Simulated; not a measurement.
# Ti4O3: the cost of one run

Computed with an electronic-structure code (DFT PBE, scalar-relativistic, plane waves, PAW, unless a step's input says otherwise).

3 further runs of the same task are left out: 1 for a known fault of the program, 2 set aside as unsound or not needed.

## 1. The system as given

It takes space group P-3m1 (No. 164, trigonal). Conventional cell: a = 2.919 Å, b = 2.919 Å, c = 4.713 Å, α = 90.00°, β = 90.00°, γ = 120.00°. Ti (site symmetry 3m) has 3 O at 2.14 Å as nearest neighbours. O (site symmetry -3m) has 6 Ti at 2.14 Å as nearest neighbours.

As a file:

```xyz
3
Lattice="2.9194 0.0000 0.0000 -1.4597 2.5283 0.0000 0.0000 0.0000 4.7130" Properties=species:S:1:pos:R:3 pbc="T T T"
Ti    1.4597    0.8428    1.3137
Ti    0.0000    1.6855    3.3993
O     0.0000    0.0000    0.0000
```

Source of the structure: the Crystallography Open Database.

## 8. Plan of the scan

Atoms count from 1 in the order of the input.

O is moved over the surface cell; relaxed at each place: the height of the adsorbate's atoms; substrate rigid; the origin of the map has the adsorbate above Ti6.

- position of O7 along the first surface vector, from above Ti6: 6 values from 0.000 to 0.833, periodic
- position of O7 along the second surface vector, from above Ti6: 6 values from 0.000 to 0.833, periodic

Relaxed at each point: the height of the adsorbate's atoms; substrate rigid. Points are written as (first, second).

The two vectors of the plane (Å): (2.979, 0.000, 0.000); (-1.489, 2.580, 0.000).

(The set-up runs are not shown.)

## 9. The run at (0/6, 0/6) of the map's two axes

The input, input.yaml:

```yaml
crystal:
  lattice:
    - [2.9788563649, 0.0, 0.0]
    - [-1.4894281825, 2.5797652862, 0.0]
    - [0.0, 0.0, 22.8294033475]
  atoms:
    - { symbol: Ti, position: [0.3333333333, 0.6666666667, 0.1752126387] }
    - { symbol: O, position: [0.0, 0.0, 0.2312502664] }
    - { symbol: Ti, position: [0.6666666667, 0.3333333333, 0.2872878942] }
    - { symbol: Ti, position: [0.3333333333, 0.6666666667, 0.3868265946] }
    - { symbol: O, position: [0.0, 0.0, 0.4408221888] }
    - { symbol: Ti, position: [0.6666666667, 0.3333333333, 0.4962636638] }
    - { symbol: O, position: [0.6666666667, 0.3333333333, 0.5952588046] }
basis:
  ecutwfc: 420
kpoints:
  mp_grid: { grid: [9, 9, 1] }
hamiltonian:
  xc: pbe
  pseudopotentials: { kind: paw, paw: { folder: soft_1 } }
scf:
  occupations: { method: gaussian, width: 0.1 }
output:
  forces: true
  eigenvalues: true
relax:
  adjacent_minimum: "off"
  f_tol: 0.025
  max_steps: 16
  constraints: [{ sites: [0, 1, 2, 3, 4, 5] }, { sites: [6], fix: xy }]
efield:
  axis: 3
  dipole_correction: true
  ramp_width: 0.04
```

On the command line:

```
> dft run input.yaml --threads 2 --pin off --max-ram 6144MiB --backend cpu --events-out ev --progress --plain --runs-dir out
```

What time and memory should one allow on 2 threads of Arm Neoverse N1, shared host?

About 78 s, with a peak of 0.41 GiB.
